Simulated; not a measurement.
# Be2B3: a trial structure relaxed, part 4 of 4

Aim: relax Be2B3 from this start, tetradymite type (R-3m, No. 166), and see where it ends.

DFT PBE, scalar-relativistic, plane waves, PAW. The steps go on from the part before.

## (5) Full relaxation (candidate A)

input.yaml reads:

```yaml
crystal:
  lattice:
    - [1.1548660731, 0.6667622382, 7.6251222542]
    - [-1.1548660731, 0.6667622382, 7.6251222542]
    - [0.0, -1.3335244764, 7.6251222542]
  atoms:
    - { symbol: Be, position: [0.4015579347, 0.4015579347, 0.4015579347] }
    - { symbol: Be, position: [0.5984420653, 0.5984420653, 0.5984420653] }
    - { symbol: B, position: [0.0, 0.0, 0.0] }
    - { symbol: B, position: [0.1942564002, 0.1942564002, 0.1942564002] }
    - { symbol: B, position: [0.8057435998, 0.8057435998, 0.8057435998] }
basis:
  ecutwfc: 420
kpoints:
  mp_grid: { grid: [18, 18, 18] }
hamiltonian:
  xc: pbe
scf:
  occupations: { method: gaussian, width: 0.1 }
output:
  forces: true
  stress: true
  eigenvalues: true
  write_density: true
  write_potential: true
  elf: true
  volumetric_format: npy
relax:
  adjacent_minimum: "off"
  f_tol: 0.01
  max_steps: 80
  cell: { stress_tol: 0.05 }
```

Launch:

```sh
dft run input.yaml --threads 1 --pin off --max-ram 2560MiB --backend cpu --events-out ev --progress --plain --runs-dir out
```

Log:

```text
Warning: RAYON_NUM_THREADS=1 ignored (pool sized by the plan → 1); use --threads N
basis.fft_grid_basis auto: the FFT boxes are laid along the combinations [[1, -1, 0], [0, 1, 0], [0, -1, 1]] of the cell's own vectors, 2.310, 7.741 and 2.310 Å long. The dense box has 16×54×16 points. Along the cell's own vectors, as sized, it would have 54×54×54, 11.39 times as many. Of the 12 symmetry operations that the crystal satisfies within crystal.symmetry.tolerance (time reversal apart; of a slab, those that keep its plane) the dense box along the cell's own vectors carries 12, and the one as laid loses 8 of those. basis.fft_grid_basis: typed keeps the cell's own vectors: state it where this run's energies or levels are differenced outside the engine with another run's, or held beside a run that keeps those vectors. Those combinations have planes normal to reciprocal vector 3, as the cell's own vectors have. Each planar average written beside output.write_density, output.write_potential has a row for each plane of the box: 16. The volumetric files lie along those combinations, not along the cell's own vectors: a cube or XSF file states them, and fields.json those of NumPy files.
Engine: dft, x86_64-unknown-linux-gnu
Pseudopotentials: kind: paw
Pseudopotential: Be, paw, valence charge 2, recommended cutoff 420 eV (normal), Be.paw
Pseudopotential: B, paw, valence charge 3, recommended cutoff 420 eV (normal), B.paw
Functional definition: PBE
  parameter kappa = 0.804
  parameter beta = 0.06672455060314922
  exchange = pbe_x(kappa = kappa, mu = beta*pi^2/3)
  correlation = pbe_c(beta = beta)
Crystal: 5 atoms, lattice volume = 35.229 Å³
Basis set: ecut = 420 eV, 673 PW (Γ), FFT grids on a1−a2, a2, −a2+a3, exchange–correlation on 32×108×32 points (8 copies of the dense FFT grid, shifted against one another)
Bands: 12, of which v1, the nominal top of the filled ones, is band 7 counted from 1 (6 counted from 0)
Symmetry: 12 space group operations
Space group: R-3m (ITA 166), of the structure as read, at distance tolerance 3.3e-5 Å
k-points: 580 of 5832
Non-local potential: Be, projectors of the file, l = 0: 2, l = 1: 2, l = 2: 1
Non-local potential: B, projectors of the file, l = 0: 2, l = 1: 2, l = 2: 1
PAW form: soft (Blöchl's): semilocal exchange-correlation on the pseudo side does not see the compensation charge
PAW one-centre angular grid: Be, 110 points (default); XC on 64 Gauss nodes
PAW one-centre angular grid: B, 110 points (default); XC on 64 Gauss nodes
Initial density: superposition of atomic densities (neutral atoms: chi_scale 0, normalization atom), corrected by the library's trained network
Initial wavefunctions: pseudopotential atomic-orbital guess
Functional: x = pbe(κ = 0.804, μ = 0.2195149727645171), c = pbe(β = 0.06672455060314922)
SCF iter   1: F=—  HF=-649.945219 eV  |F-HF|=—  |Δ(HF+E_count)|=         —  Δρ=7.16e-3  dr2=1.87e-1  ethr=1.77e-3  ⟨swp⟩=5.2  Hψ=45433  notcnv=0
preconditioner: auto → none  [metal: Δε(μ)=0.004 eV  Ē_g=10.943 eV  σ=0.100 eV  W_gap=0.02  n_scr=4 (ndim 8)  ℏωp=22.6 eV  f_vac=0.000  D(μ)=1.19/eV (n_scr^D=6)  sad-step TF]
SCF iter   2: F=—  HF=-649.941699 eV  |F-HF|=—  |Δ(HF+E_count)|=   3.52e-3  Δρ=6.32e-3  dr2=1.48e-1  ethr=1.44e-3  ⟨swp⟩=1.0  Hψ=11600  notcnv=0
SCF iter   3: F=—  HF=-649.929667 eV  |F-HF|=—  |Δ(HF+E_count)|=   1.20e-2  Δρ=1.47e-3  dr2=3.47e-3  ethr=1.14e-3  ⟨swp⟩=1.0  Hψ=6352  notcnv=0
SCF iter   4: F=—  HF=-649.929413 eV  |F-HF|=—  |Δ(HF+E_count)|=   2.54e-4  Δρ=2.94e-4  dr2=5.91e-5  ethr=2.67e-5  ⟨swp⟩=1.4  Hψ=7134  notcnv=0  defer=1
SCF iter   5: F=—  HF=-649.929403 eV  |F-HF|=—  |Δ(HF+E_count)|=   9.80e-6  Δρ=1.02e-4  dr2=6.29e-6  ethr=4.55e-7  ⟨swp⟩=2.0  Hψ=9235  notcnv=0  defer=27
SCF iter   6: F=—  HF=-649.929402 eV  |F-HF|=—  |Δ(HF+E_count)|=   7.94e-7  Δρ=3.20e-5  dr2=1.14e-7  ethr=4.84e-8  ⟨swp⟩=2.2  Hψ=9097  notcnv=0  defer=30
SCF iter   7: F=-649.929402 eV  HF=-649.929402 eV  |F-HF|=8.36e-10  |Δ(HF+E_count)|=   1.52e-7  Δρ=2.89e-6  dr2=1.11e-9  ethr=7.69e-10  ⟨swp⟩=9.2  Hψ=37666  notcnv=0
SCF 1 converged in 7 iterations: F = -649.929402 eV  dr2 = 1.11e-9
relax step   1: F+E_penalty+E_count = -649.92940236 eV  Δ(F+E_penalty+E_count) = +0.000e0 eV  max|allowed force component| = 6.334e-2 eV/Å  Δτ_max = 0.0000 Å  P = +0.179 GPa  Ω = 35.229 Å³  (7 SCF iters, dr2 threshold 1.00e-7 eV, accepted)
Crystal: 5 atoms, lattice volume = 35.234 Å³
Initial density: handed on by an earlier stage of this run
Initial wavefunctions: those handed on with the density
iter 1 solved again at ethr=1.31e-5 eV; its pass at ethr=3.10e-3 eV (dr2=1.70e-3 eV) is discarded
SCF iter   1: F=—  HF=-649.930061 eV  |F-HF|=—  |Δ(HF+E_count)|=         —  Δρ=7.30e-4  dr2=1.70e-3  ethr=1.31e-5  ⟨swp⟩=1.0  Hψ=43953  notcnv=0
preconditioner: auto → none  [metal: Δε(μ)=0.003 eV  Ē_g=10.961 eV  σ=0.100 eV  W_gap=0.02  n_scr=4 (ndim 8)  ℏωp=22.6 eV  f_vac=0.000  D(μ)=1.06/eV (n_scr^D=4)]
SCF iter   2: F=—  HF=-649.929914 eV  |F-HF|=—  |Δ(HF+E_count)|=   1.47e-4  Δρ=1.59e-4  dr2=6.34e-5  ethr=1.31e-5  ⟨swp⟩=1.0  Hψ=6992  notcnv=0
SCF iter   3: F=—  HF=-649.929907 eV  |F-HF|=—  |Δ(HF+E_count)|=   6.72e-6  Δρ=7.16e-5  dr2=1.41e-6  ethr=4.88e-7  ⟨swp⟩=1.2  Hψ=7081  notcnv=0
iter 4 did not close the SCF: its close was put off for the readings that it lacked (scf_convergence_deferred on its scf_iter line)
SCF iter   4: F=-649.929907 eV  HF=-649.929907 eV  |F-HF|=1.95e-8  |Δ(HF+E_count)|=   1.89e-7  Δρ=1.19e-5  dr2=4.63e-8  ethr=1.09e-8  ⟨swp⟩=2.0  Hψ=9246  notcnv=0
iter 5 did not close the SCF: its close was put off for the readings that it lacked (scf_convergence_deferred on its scf_iter line)
SCF iter   5: F=-649.929907 eV  HF=-649.929907 eV  |F-HF|=4.66e-10  |Δ(HF+E_count)|=   2.87e-9  Δρ=3.05e-6  dr2=1.41e-9  ethr=3.56e-10  ⟨swp⟩=2.3  Hψ=9439  notcnv=0
SCF iter   6: F=-649.929907 eV  HF=-649.929907 eV  |F-HF|=6.37e-11  |Δ(HF+E_count)|=  7.59e-10  Δρ=4.18e-7  dr2=9.68e-11  ethr=1.09e-11  ⟨swp⟩=4.1  Hψ=30460  notcnv=0
SCF 2 converged in 6 iterations: F = -649.929907 eV  dr2 = 9.68e-11
relax step   2: F+E_penalty+E_count = -649.92990713 eV  Δ(F+E_penalty+E_count) = -5.048e-4 eV  max|allowed force component| = 3.117e-2 eV/Å  Δτ_max = 0.0031 Å  P = +0.036 GPa  Ω = 35.234 Å³  energy of the carried Pulay correction = -6.478e-6 eV  (6 SCF iters, dr2 threshold 5.00e-7 eV, accepted)
Crystal: 5 atoms, lattice volume = 35.237 Å³
iter 1 solved again at ethr=7.72e-6 eV; its pass at ethr=3.10e-3 eV (dr2=1.00e-3 eV) is discarded
SCF iter   1: F=—  HF=-649.930081 eV  |F-HF|=—  |Δ(HF+E_count)|=         —  Δρ=5.49e-4  dr2=9.98e-4  ethr=7.72e-6  ⟨swp⟩=1.0  Hψ=43968  notcnv=0
preconditioner: auto → none  [metal: Δε(μ)=0.007 eV  Ē_g=10.960 eV  σ=0.100 eV  W_gap=0.04  n_scr=4 (ndim 8)  ℏωp=22.6 eV  f_vac=0.000  D(μ)=1.06/eV (n_scr^D=4)]
SCF iter   2: F=—  HF=-649.929994 eV  |F-HF|=—  |Δ(HF+E_count)|=   8.75e-5  Δρ=1.11e-4  dr2=3.56e-5  ethr=7.68e-6  ⟨swp⟩=1.1  Hψ=6995  notcnv=0
SCF iter   3: F=—  HF=-649.929990 eV  |F-HF|=—  |Δ(HF+E_count)|=   3.14e-6  Δρ=4.49e-5  dr2=6.64e-7  ethr=2.74e-7  ⟨swp⟩=1.2  Hψ=7085  notcnv=0
iter 4 did not close the SCF: its close was put off for the readings that it lacked (scf_convergence_deferred on its scf_iter line)
SCF iter   4: F=-649.929990 eV  HF=-649.929990 eV  |F-HF|=6.51e-9  |Δ(HF+E_count)|=   1.14e-7  Δρ=8.39e-6  dr2=1.98e-8  ethr=5.11e-9  ⟨swp⟩=2.1  Hψ=9125  notcnv=0
iter 5 did not close the SCF: its close was put off for the readings that it lacked (scf_convergence_deferred on its scf_iter line)
SCF iter   5: F=-649.929990 eV  HF=-649.929990 eV  |F-HF|=3.58e-10  |Δ(HF+E_count)|=  4.32e-10  Δρ=2.15e-6  dr2=6.29e-10  ethr=1.52e-10  ⟨swp⟩=2.3  Hψ=9659  notcnv=0
SCF iter   6: F=-649.929990 eV  HF=-649.929990 eV  |F-HF|=3.27e-11  |Δ(HF+E_count)|=  5.16e-10  Δρ=3.00e-7  dr2=4.89e-11  ethr=4.84e-12  ⟨swp⟩=4.0  Hψ=29293  notcnv=0
SCF 3 converged in 6 iterations: F = -649.929990 eV  dr2 = 4.89e-11
relax step   3: F+E_penalty+E_count = -649.92999025 eV  Δ(F+E_penalty+E_count) = -8.312e-5 eV  max|allowed force component| = 5.129e-3 eV/Å  Δτ_max = 0.0024 Å  P = +0.024 GPa  Ω = 35.237 Å³  energy of the carried Pulay correction = -1.124e-5 eV  (6 SCF iters, accepted)
Crystal: 5 atoms, lattice volume = 35.244 Å³
iter 1 solved again at ethr=5.29e-7 eV; its pass at ethr=3.10e-3 eV (dr2=6.87e-5 eV) is discarded
SCF iter   1: F=—  HF=-649.929993 eV  |F-HF|=—  |Δ(HF+E_count)|=         —  Δρ=1.40e-4  dr2=6.84e-5  ethr=5.29e-7  ⟨swp⟩=1.0  Hψ=43963  notcnv=0
preconditioner: auto → none  [metal: Δε(μ)=0.008 eV  Ē_g=10.958 eV  σ=0.100 eV  W_gap=0.04  n_scr=4 (ndim 8)  ℏωp=22.6 eV  f_vac=0.000  D(μ)=1.07/eV (n_scr^D=4)]
SCF iter   2: F=—  HF=-649.929987 eV  |F-HF|=—  |Δ(HF+E_count)|=   5.55e-6  Δρ=2.95e-5  dr2=2.49e-6  ethr=5.26e-7  ⟨swp⟩=1.0  Hψ=6979  notcnv=0
SCF iter   3: F=—  HF=-649.929987 eV  |F-HF|=—  |Δ(HF+E_count)|=   1.12e-7  Δρ=1.19e-5  dr2=4.60e-8  ethr=1.92e-8  ⟨swp⟩=1.2  Hψ=7073  notcnv=0
iter 4 did not close the SCF: its close was put off for the readings that it lacked (scf_convergence_deferred on its scf_iter line)
SCF iter   4: F=-649.929987 eV  HF=-649.929987 eV  |F-HF|=4.15e-10  |Δ(HF+E_count)|=   8.63e-9  Δρ=2.00e-6  dr2=1.12e-9  ethr=3.54e-10  ⟨swp⟩=2.3  Hψ=9643  notcnv=0
iter 5 did not close the SCF: its close was put off for the readings that it lacked (scf_convergence_deferred on its scf_iter line)
SCF iter   5: F=-649.929987 eV  HF=-649.929987 eV  |F-HF|=2.54e-11  |Δ(HF+E_count)|=  4.42e-11  Δρ=5.68e-7  dr2=4.00e-11  ethr=8.62e-12  ⟨swp⟩=2.3  Hψ=9709  notcnv=0
SCF iter   6: F=-649.929987 eV  HF=-649.929987 eV  |F-HF|=2.05e-12  |Δ(HF+E_count)|=  3.57e-11  Δρ=7.57e-8  dr2=2.88e-12  ethr=1.00e-12  ⟨swp⟩=3.9  Hψ=26494  notcnv=0
SCF 4 converged in 6 iterations: F = -649.929987 eV  dr2 = 2.88e-12
relax step   4: F+E_penalty+E_count = -649.92998734 eV  Δ(F+E_penalty+E_count) = +2.914e-6 eV  max|allowed force component| = 2.811e-3 eV/Å  Δτ_max = 0.0005 Å  P = +0.008 GPa  Ω = 35.244 Å³  energy of the carried Pulay correction = -2.005e-5 eV  (6 SCF iters, accepted)
Initial wavefunctions: pseudopotential atomic-orbital guess (no wavefunctions were taken with the density)
iter 1 solved again at ethr=7.06e-8 eV; its pass at ethr=3.10e-3 eV (dr2=9.18e-6 eV) is discarded
SCF iter   1: F=—  HF=-649.930000 eV  |F-HF|=—  |Δ(HF+E_count)|=         —  Δρ=5.91e-6  dr2=1.72e-9  ethr=7.06e-8  ⟨swp⟩=3.0  Hψ=62287  notcnv=0
eigensolver tolerance schedule: the retry pair's looser diagonalisation over-reported the residual by 5340.05 of it (diagonalisation noise at 0.14 of the residual, at the tolerance the schedule requests for it); recorded, not acted on — ethr = c·dr2/N_el stays at c = 1.0e-1
preconditioner: auto → none  [metal: Δε(μ)=0.003 eV  Ē_g=10.958 eV  σ=0.100 eV  W_gap=0.01  n_scr=4 (ndim 8)  ℏωp=22.6 eV  f_vac=0.000  D(μ)=1.07/eV (n_scr^D=4)]
SCF iter   2: F=—  HF=-649.930001 eV  |F-HF|=—  |Δ(HF+E_count)|=   6.96e-7  Δρ=3.04e-6  dr2=1.07e-9  ethr=1.32e-11  ⟨swp⟩=2.5  Hψ=11327  notcnv=0
SCF iter   3: F=—  HF=-649.930001 eV  |F-HF|=—  |Δ(HF+E_count)|=   1.51e-9  Δρ=1.69e-6  dr2=1.19e-10  ethr=8.24e-12  ⟨swp⟩=1.2  Hψ=7368  notcnv=0
iter 4 did not close the SCF: its close was put off for the readings that it lacked (scf_convergence_deferred on its scf_iter line)
SCF iter   4: F=-649.930001 eV  HF=-649.930001 eV  |F-HF|=3.21e-11  |Δ(HF+E_count)|=  7.11e-10  Δρ=3.73e-7  dr2=7.99e-12  ethr=1.00e-12  ⟨swp⟩=2.1  Hψ=10705  notcnv=0
iter 5 did not close the SCF: its close was put off for the readings that it lacked (scf_convergence_deferred on its scf_iter line)
SCF iter   5: F=-649.930001 eV  HF=-649.930001 eV  |F-HF|=2.05e-12  |Δ(HF+E_count)|=  3.41e-11  Δρ=7.98e-8  dr2=3.32e-12  ethr=1.00e-12  ⟨swp⟩=1.0  Hψ=6960  notcnv=0
iter 6 did not close the SCF: its close was put off for the readings that it lacked (scf_convergence_deferred on its scf_iter line)
SCF iter   6: F=-649.930001 eV  HF=-649.930001 eV  |F-HF|=9.09e-13  |Δ(HF+E_count)|=    0.00e0  Δρ=4.29e-8  dr2=8.29e-13  ethr=1.00e-12  ⟨swp⟩=1.0  Hψ=6960  notcnv=0
iter 7 did not close the SCF: its close was put off for the readings that it lacked (scf_convergence_deferred on its scf_iter line)
SCF iter   7: F=-649.930001 eV  HF=-649.930001 eV  |F-HF|=1.14e-13  |Δ(HF+E_count)|=  1.14e-13  Δρ=2.42e-8  dr2=2.43e-13  ethr=1.00e-12  ⟨swp⟩=1.0  Hψ=6960  notcnv=0
SCF iter   8: F=-649.930001 eV  HF=-649.930001 eV  |F-HF|=1.14e-13  |Δ(HF+E_count)|=  1.14e-13  Δρ=1.58e-9  dr2=7.46e-16  ethr=1.00e-12  ⟨swp⟩=2.6  Hψ=20970  notcnv=0
SCF 5 converged in 8 iterations: F = -649.930001 eV  dr2 = 7.46e-16
relax step   5: F+E_penalty+E_count = -649.93000119 eV  Δ(F+E_penalty+E_count) = -1.385e-5 eV  max|allowed force component| = 2.857e-3 eV/Å  Δτ_max = 0.0000 Å  P = +0.009 GPa  Ω = 35.244 Å³  stress off target by 2.21e-2 GPa  SCF on the basis re-selected at this cell (its energy is not comparable with the rows above)  (8 SCF iters)
basis re-selected at this cell: Δ(F+E_penalty+E_count) = -1.385e-5 eV, ΔP = +0.001 GPa vs the last step (what re-selecting the basis moved, of the pressure what is left beyond the Pulay correction that the steps carried, after the strain that the cell walked since its last selection, with what the two solves' SCF thresholds leave and, on support functions, any second-order correction that the steps lacked; it is no measure of the basis error at this ecutwfc). This SCF's stress stands 2.21e-2 GPa from its target on what of the cell is left free (relax.cell.stress_tol is 5.00e-2 GPa) and its largest allowed force component is 2.86e-3 eV/Å (relax.f_tol is 1.00e-2 eV/Å): within both
SCF converged after 8 iterations
Free energy (F): -649.930001 eV
Harris-Foulkes:  -649.930001 eV  (|F-HF|=1.14e-13)
Internal energy: -649.924662 eV  (E = F + TS)
E sigma→0 (E₀):  -649.927332 eV
Entropy (-TS):   -0.005339 eV (-1.068 meV/atom)
Fermi energy:    10.025851 eV
--- Per-component energies (eV) ---
  E_band       = 51.379246
  E_kinetic    = 181.696125
  E_local      = -47.166615  (includes V_loc(G=0)·N_el)
  E_nonlocal   = 45.985122
  E_hartree    = 18.348629
  E_xc         = -135.342777
  E_vxc        = -155.362087  (∫ρ·V_xc dr)
  E_paw        = -354.503369  (= ΣΔE_a)
  E_vpaw       = -10.470546  (= ΣTr[D̂ρ^β])
  E_aug_tail   = -0.000009  (compensation charges beyond the density's cutoff)
  E_ewald      = -358.941767
  E_smearing   = -0.005339  (= −TS)
  E_closure    = 0.000000  (closes the sum)
  Σ components = -649.930001   (vs F -649.930001, Δ=0.00e0)
--- Forces (eV/Å), atoms counted from 1 ---
  atom   1  Be    -0.00000000    -0.00000000    -0.00040032
  atom   2  Be     0.00000000     0.00000000     0.00040032
  atom   3  B      0.00000000    -0.00000000    -0.00000000
  atom   4  B      0.00000000     0.00000000    -0.00285719
  atom   5  B     -0.00000000    -0.00000000     0.00285719
  max |Σ_I F_I| component: 2.31e-18 eV/Å
--- Stress (GPa, compression-positive) ---
        0.022143      -0.000000       0.000000
       -0.000000       0.022143      -0.000000
        0.000000       0.000000      -0.016152
  P = ⅓ Tr σ = 0.0094 GPa (0.094 kbar)
--- Band table (eV; the first three rows and the last of 580) ---
  k-point 0: bands = ["-5.7200", "-3.2526", "-1.2552", "3.4106", "3.6393", "15.4768", "16.1711", "18.2298", "18.2298", "20.2706", "20.2706", "21.5495"]
  k-point 1: bands = ["-5.6275", "-3.1612", "-1.1638", "3.4550", "3.7785", "15.4425", "16.1296", "17.8476", "17.9113", "19.8923", "20.0524", "21.3767"]
  k-point 2: bands = ["-5.3500", "-2.8871", "-0.8899", "3.6371", "4.1438", "15.3703", "15.5039", "17.1652", "17.2786", "18.8776", "19.4552", "20.8286"]
  k-point 579: bands = ["-5.6922", "-3.4977", "-0.3163", "1.1442", "5.7339", "12.5887", "18.2306", "18.2306", "20.2745", "20.2745", "20.6288", "21.5296"]
--- Relaxed structure (4 steps of the walk, 4 accepted, 1 SCFs on fresh bases) ---
  F+E_penalty+E_count = -649.93000119 eV   max|allowed force component| = 2.857e-3 eV/Å   (the final SCF, on the basis selected at the relaxed cell)
  cell:  # Å, volume = 35.2441 Å³
    - [1.1540774172030364, 0.6663069074878414, 7.638812932473187]
    - [-1.1540774172030364, 0.6663069074878414, 7.638812932473187]
    - [-4.4789746454773603e-35, -1.3326138149756828, 7.638812932473187]
  atoms:
    - { symbol: Be, position: [0.4018207097228418, 0.4018207097228418, 0.4018207097228418] }
    - { symbol: Be, position: [0.598179290277158, 0.598179290277158, 0.598179290277158] }
    - { symbol: B, position: [1.4929757755460653e-20, 1.4929757755460653e-20, 1.4929757755460614e-20] }
    - { symbol: B, position: [0.19419926695129375, 0.19419926695129375, 0.19419926695129375] }
    - { symbol: B, position: [0.8058007330487061, 0.8058007330487061, 0.8058007330487061] }
```

Run time: 41 s. Hardware: 1 thread of Intel Xeon 6975P-C (Granite Rapids), shared host; peak memory 0.57 GiB.

The steps of the relaxation:

```
step  energy from step 1 (eV/cell)  largest force component (eV/Å)  pressure (GPa)  volume (Å³)
   1                        0.0000                          0.0633            0.18        35.23
   2                       -0.0005                          0.0312            0.04        35.23
   3                       -0.0006                          0.0051            0.02        35.24
   4                       -0.0006                          0.0028            0.01        35.24
   5                       -0.0006                          0.0029            0.01        35.24
```

Step 1 is the start. Step 5 repeats the geometry before it on a plane-wave basis chosen anew for that cell, so its energy need not be comparable with the rows above.

Lengths and angles in the start's conventional setting:

|  | before | after | change |
| --- | --- | --- | --- |
| a (Å) | 2.310 | 2.308 | -0.1 % |
| b (Å) | 2.310 | 2.308 | -0.1 % |
| c (Å) | 22.875 | 22.916 | +0.2 % |
| volume (Å³/atom) | 7.05 | 7.05 | 0.0 % |
| shortest distance (Å) | 1.836 | 1.835 | 0.0 % |
| space group (0.01 Å) | R-3m | R-3m | same |

Forces and stress were held to the start's 12 operations: a distortion of lower symmetry was not tested.

Axes a, b and c in the maps are those of this run's conventional cell (a, b, c = 2.308, 2.308, 22.916 Å).

Density in a lattice plane of the grid's cell (edges 2.31 and 22.92 Å, at 0.000 of the third edge), which holds Be and B.

Values in e/Å³, 12 rows by 6 columns:
```
0.19 0.22 0.26 0.29 0.26 0.22
0.74 0.68 0.54 0.47 0.54 0.68
0.33 0.31 0.26 0.24 0.26 0.31
0.28 0.33 0.44 0.50 0.44 0.33
0.17 0.23 0.26 0.26 0.26 0.23
0.24 0.32 0.54 0.68 0.54 0.32
0.17 0.23 0.26 0.26 0.26 0.23
0.28 0.33 0.44 0.50 0.44 0.33
0.33 0.31 0.26 0.24 0.26 0.31
0.74 0.68 0.54 0.47 0.54 0.68
0.19 0.22 0.26 0.29 0.26 0.22
0.24 0.54 0.44 0.33 0.44 0.54
```
Columns run along the first of these edges and rows up along the second, over one cell in 6 and 12 even steps from the bottom left corner. Atoms in the plane (fractional): Be at (0.00, 0.40), Be at (0.00, 0.60), B at (0.00, 0.00), B at (0.00, 0.19), B at (0.00, 0.81).

ELF in the same plane.

Ten even steps from ' ' (0.00) to '@' (0.83):
```
@@@@**--**@@
..--##@@##--
######**####
  ::**==**::
%%%%++--++%%
::==##@@##==
++**######**
    ==++==  
++**######**
..--%%@@%%--
++**######**
    ==++==  
++**######**
::==##@@##==
%%%%++--++%%
  ::**==**::
######**####
..--##@@##--
@@@@**--**@@
  ..**++**..
```
Columns run along the first of these edges and rows up along the second, over one cell in 6 and 20 even steps from the bottom left corner. Atoms in the plane (fractional): Be at (0.00, 0.40), Be at (0.00, 0.60), B at (0.00, 0.00), B at (0.00, 0.19), B at (0.00, 0.81).

Both are smooth fields of the valence electrons: close to the nuclei they are not physical.

Outside the cores ELF peaks at 0.91 beside B, off the lines to its neighbours, 0.8 Å from B; 0.80 on the B–B line, 0.9 Å from B.

## (6) Ranking

The summary covers parts 1 to 4.

Formation energies count from the elements, computed with the same settings in runs not shown here.

Rows marked E are candidates relaxed earlier by the same steps.

| candidate | start | space group at the end | atoms | volume (Å³/atom) | energy above the lowest (meV/atom) | gap on the mesh (eV) | formation energy (eV/atom) |
| --- | --- | --- | --- | --- | --- | --- | --- |
| E2 | from a rattle test | C2/m | 10 | 7.74 | 0.0 | 0.00 | +0.028 |
| E3 | A-type sesquioxide type (P-3m1, No. 164) | P-3m1 | 5 | 8.05 | 604.9 | 0.00 | +0.633 |
| A | tetradymite type (R-3m, No. 166) | R-3m | 5 | 7.05 | 640.7 | 0.00 | +0.669 |
| E1 | corundum type (R-3c, No. 167) | R-3c | 10 | 7.20 | 930.4 | 0.00 | +0.959 |

In words: The lowest is E2, in C2/m; E3 follows 605 meV/atom higher. Other structures, not tried here, may lie lower. The lowest formation energy here, +0.03 eV/atom, is positive, so the elements lie lower than the structures tried; another structure of the compound can lie lower.
